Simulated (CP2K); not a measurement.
# GFN1-xTB run of CH9InSi2 (SMILES C[SiH2][InH][SiH3])

Aim: the vertical electron affinity of CH9InSi2 at GFN1-xTB, from 2 runs. 

The results are computed with CP2K 2026.2.

3 further runs of the same task are left out: 1 that didn't finish, 2 set aside as unsound or not needed.

## Step 1: The structure to begin with

The species is CH9InSi2 (13 atoms), meant as a singlet with charge 0. As SMILES, `C[SiH2][InH][SiH3]`. The shape comes from GFN2-xTB, which is rough for such elements, and wasn't checked as a minimum. This is one conformer, not always the lowest.

Bond lengths: C1–Si2 1.910 Å, Si2–In3 2.639 Å, In3–Si4 2.631 Å, C1–H5 1.086 Å, C1–H6 1.089 Å, C1–H7 1.089 Å, Si2–H8 1.486 Å, Si2–H9 1.486 Å, In3–H10 1.837 Å, Si4–H11 1.479 Å, Si4–H12 1.480 Å, Si4–H13 1.482 Å. Some angles: C1–Si2–In3 104.0°, Si2–In3–Si4 148.6°, C1–Si2–H8 108.7°, C1–Si2–H9 108.5°, In3–Si2–H8 115.0°, In3–Si2–H9 114.8°, Si2–C1–H5 112.9°, Si2–C1–H6 110.1°, Si2–C1–H7 110.2°, Si2–In3–H10 105.8°.

## Step 2: Energy and gradient at GFN1-xTB

File mol.inp:

```
&GLOBAL
  PROJECT_NAME mol
  RUN_TYPE ENERGY_FORCE
  PRINT_LEVEL MEDIUM
&END GLOBAL

&FORCE_EVAL
  METHOD QUICKSTEP
  &DFT
    &QS
      METHOD XTB
      EPS_DEFAULT 1.0E-10
      &XTB
        GFN_TYPE 1
        CHECK_ATOMIC_CHARGES F
      &END XTB
    &END QS
    &POISSON
      PERIODIC NONE
      POISSON_SOLVER ANALYTIC
    &END POISSON
    # SCF settings
    &SCF
      SCF_GUESS ATOMIC
      EPS_SCF 1.0E-07
      MAX_SCF 100
      &DIAGONALIZATION
        ALGORITHM STANDARD
      &END DIAGONALIZATION
      &MIXING
        METHOD BROYDEN_MIXING
        ALPHA 0.4
        NBUFFER 8
      &END MIXING
    &END SCF
    &PRINT
      &MOMENTS
        PERIODIC F
        REFERENCE COM
        MAX_MOMENT 1
      &END MOMENTS
      &MO ON
        ENERGIES T
        OCCUPATION_NUMBERS T
        NDIGITS 6
        &EACH
          QS_SCF 0
        &END EACH
        ADD_LAST NUMERIC
      &END MO
      &HIRSHFELD OFF
      &END HIRSHFELD
    &END PRINT
  &END DFT
  # structure
  &SUBSYS
    &CELL
      ABC 16.6 19.8 15.1
      PERIODIC NONE
    &END CELL
    &COORD
      C     -0.340490     2.727260    -0.518540
      Si    -1.323510     1.234720     0.154590
      In     0.420370    -0.746050     0.116050
      Si     0.904480    -3.318580     0.385020
      H     -0.927950     3.640320    -0.551660
      H      0.534010     2.910170     0.103850
      H      0.017300     2.519170    -1.525790
      H     -1.850750     1.580620     1.500270
      H     -2.517400     1.029990    -0.706820
      H      2.041950     0.022280    -0.279450
      H      1.633410    -3.857860    -0.783050
      H      1.729670    -3.603080     1.579710
      H     -0.321090    -4.138970     0.525820
    &END COORD
    &TOPOLOGY
      &CENTER_COORDINATES
      &END CENTER_COORDINATES
    &END TOPOLOGY
  &END SUBSYS
  # extra output
  &PRINT
    &FORCES ON
    &END FORCES
  &END PRINT
&END FORCE_EVAL
```

Started as:

```sh
$ OMP_NUM_THREADS=1 cp2k.psmp -i mol.inp -o mol.out
```

Output:

```text
CP2K| version string:                                       CP2K version 2026.2
[...]
 GLOBAL| Method name                                                        CP2K
[...]
 GLOBAL| Run type                                                   ENERGY_FORCE
[...]
                             - Atoms:                                         13
[...]
                             - Spherical basis functions:                     49
[...]
 Number of electrons:                                                         24
[...]
     1 NoMix/Diag. 0.40E+00    0.0     0.39687586       -12.1407473302 -1.21E+01
[...]
    52 Broy./Diag. 0.40E+00    0.0     0.00000006       -12.1644629275  4.61E-08
  *** SCF run converged in    52 steps ***
[...]
 TB_DIPOLE| Moment [Debye]         -0.91215461       0.44681888       0.04333156
 TB_DIPOLE| Derivative [a.u.]       0.00000000       0.00000000       0.00000000
[...]
 ENERGY| Total FORCE_EVAL ( QS ) energy [hartree]            -12.164462935003973
 FORCES| Atomic forces [hartree/bohr]
 FORCES|   Atom     x               y               z               |f|
 FORCES|      1 -1.00791534E-02 -8.49893588E-03  5.23940736E-03   1.41870586E-02
 FORCES|      2 -1.88098490E-03 -4.70710943E-03  1.14079985E-03   5.19580674E-03
 FORCES|      3  8.02985752E-03  3.70072006E-03 -1.34217838E-03   8.94289570E-03
 FORCES|      4 -4.53595111E-03  5.13929679E-03 -7.60087767E-05   6.85514415E-03
 FORCES|      5 -3.52925639E-04  6.68244031E-03 -1.53017576E-03   6.86447397E-03
 FORCES|      6  4.03806019E-03  3.92074304E-03  4.19033016E-04   5.64391218E-03
 FORCES|      7  2.60025824E-03  2.62756350E-03 -4.06146935E-03   5.49190005E-03
 FORCES|      8 -1.66362534E-03  1.20657366E-03 -6.99119137E-03   7.28699019E-03
 FORCES|      9  1.73105258E-03  4.41594557E-03  5.49604442E-03   7.25972607E-03
 FORCES|     10 -9.17776055E-04 -7.85092588E-04  4.10678628E-04   1.27567245E-03
 FORCES|     11 -1.71592238E-03 -4.37994452E-03  6.34218768E-03   7.89630599E-03
 FORCES|     12 -2.30549631E-03 -5.37095789E-03 -5.29249339E-03   7.88498498E-03
 FORCES|     13  7.05260657E-03 -3.95124263E-03  2.45366065E-04   8.08775508E-03
[...]
```

It took 0.58 s on 1 thread of Arm Neoverse N1, shared host; peak memory 0.15 GiB.

## Step 3: The doublet anion

File job.inp:

```
&GLOBAL
   PROJECT job
   RUN_TYPE ENERGY_FORCE
   PRINT_LEVEL MEDIUM
&END GLOBAL
&FORCE_EVAL
   METHOD QS
   &DFT
      CHARGE -1
      MULTIPLICITY 2
      LSD T
      &QS
         METHOD XTB
         EPS_DEFAULT 1.0E-10
         &XTB
            GFN_TYPE 1
            CHECK_ATOMIC_CHARGES F
         &END XTB
      &END QS
      &POISSON
         PERIODIC NONE
         POISSON_SOLVER ANALYTIC
      &END POISSON
      &SCF
         SCF_GUESS ATOMIC
         EPS_SCF 1.0E-07
         MAX_SCF 30
         &OT
            MINIMIZER DIIS
            PRECONDITIONER FULL_ALL
         &END OT
         &OUTER_SCF
            EPS_SCF 1.0E-07
            MAX_SCF 10
         &END OUTER_SCF
      &END SCF
      &PRINT
         &MOMENTS
            PERIODIC F
            REFERENCE COM
            MAX_MOMENT 1
         &END MOMENTS
         &MO_CUBES
            NLUMO 5
            NHOMO -1
            WRITE_CUBE F
         &END MO_CUBES
         &HIRSHFELD OFF
         &END HIRSHFELD
      &END PRINT
   &END DFT
   &SUBSYS
      &CELL
         ABC 16.6 19.8 15.1
         PERIODIC NONE
      &END CELL
      &COORD
         C     -0.340490     2.727260    -0.518540
         Si    -1.323510     1.234720     0.154590
         In     0.420370    -0.746050     0.116050
         Si     0.904480    -3.318580     0.385020
         H     -0.927950     3.640320    -0.551660
         H      0.534010     2.910170     0.103850
         H      0.017300     2.519170    -1.525790
         H     -1.850750     1.580620     1.500270
         H     -2.517400     1.029990    -0.706820
         H      2.041950     0.022280    -0.279450
         H      1.633410    -3.857860    -0.783050
         H      1.729670    -3.603080     1.579710
         H     -0.321090    -4.138970     0.525820
      &END COORD
      &TOPOLOGY
         &CENTER_COORDINATES
         &END CENTER_COORDINATES
      &END TOPOLOGY
   &END SUBSYS
   &PRINT
      &FORCES ON
      &END FORCES
   &END PRINT
&END FORCE_EVAL
```

Started as:

```sh
$ OMP_NUM_THREADS=1 cp2k.psmp -i job.inp -o job.out
```

Output:

```text
CP2K| version string:                                       CP2K version 2026.2
[...]
 GLOBAL| Method name                                                        CP2K
[...]
 GLOBAL| Run type                                                   ENERGY_FORCE
[...]
                             - Atoms:                                         13
[...]
                             - Spherical basis functions:                     49
[...]
 Number of electrons:                                                         13
[...]
     1 OT DIIS     0.15E+00    0.0     0.00863750       -12.3166942568 -1.23E+01
[...]
    21 OT DIIS     0.15E+00    0.0     0.00000008       -12.3305165363 -9.92E-12
  *** SCF run converged in    21 steps ***
[...]
 TB_DIPOLE| Moment [Debye]         -0.67994636       1.60423230      -0.22314178
 TB_DIPOLE| Derivative [a.u.]       0.00000000       0.00000000       0.00000000
[...]
 ENERGY| Total FORCE_EVAL ( QS ) energy [hartree]            -12.330516536298926
 FORCES| Atomic forces [hartree/bohr]
 FORCES|   Atom     x               y               z               |f|
 FORCES|      1 -6.59563110E-03 -2.71768160E-03  4.93765468E-03   8.67574646E-03
 FORCES|      2  5.71227058E-03 -2.64934426E-02  6.32645942E-03   2.78308575E-02
 FORCES|      3  1.25491493E-03 -2.28227246E-03 -1.65582914E-02   1.67618792E-02
 FORCES|      4 -1.56162169E-02  2.29886769E-02  1.45918806E-03   2.78293860E-02
 FORCES|      5 -6.32441305E-04  6.90392577E-03 -1.29244792E-03   7.05227585E-03
 FORCES|      6  3.78149129E-03  4.34438774E-03  1.10532004E-04   5.76069428E-03
 FORCES|      7  2.15995935E-03  2.01131792E-03 -3.52410340E-03   4.59675200E-03
 FORCES|      8 -6.66730442E-03  1.07719260E-02 -7.39846325E-03   1.46705350E-02
 FORCES|      9  2.67572028E-04  4.98435768E-03  7.94003775E-03   9.37867878E-03
 FORCES|     10  2.17895965E-03  9.12567521E-04  3.23377343E-03   4.00473909E-03
 FORCES|     11  2.77297162E-03 -5.46368313E-03  8.26821154E-03   1.02909925E-02
 FORCES|     12  2.05607034E-03 -1.47169238E-02 -4.57264415E-03   1.55474868E-02
 FORCES|     13  9.32738394E-03 -1.24315587E-03  1.07009323E-03   9.47051357E-03
[...]
```

It took 1.1 s on 1 thread of Arm Neoverse N1, shared host; peak memory 0.15 GiB.

## Step 4: Outcome

Level: GFN1-xTB.

| quantity | value |
| --- | --- |
| singlet CH9InSi2: total energy | -12.16446 Eh |
| singlet CH9InSi2: dipole moment (from atomic charges alone) | 1.02 D |
| singlet CH9InSi2: HOMO energy | -10.17 eV |
| singlet CH9InSi2: dispersion energy | -11.12 kJ/mol |
| singlet CH9InSi2: largest force on an atom | 0.730 eV/Å |
| doublet anion: total energy | -12.33052 Eh |
| doublet anion: HOMO energy (highest over α and β) | -2.54 eV |
| doublet anion: dispersion energy | -11.12 kJ/mol |
| doublet anion: largest force on an atom | 1.431 eV/Å |
| vertical electron affinity (to the doublet anion) | 4.519 eV |

At fixed nuclei the extra electron is bound by 4.52 eV (104 kcal/mol). The largest force (singlet CH9InSi2) is 0.73 eV/Å: the shape isn't a stationary point for this species at this level. A minimal valence basis can't be trusted even for the sign of an electron affinity. No empirical shift is applied, and without it xTB methods put this difference several eV too high. The dipole (singlet CH9InSi2) comes from point charges on the atoms alone, without atomic dipoles, so it is partial.
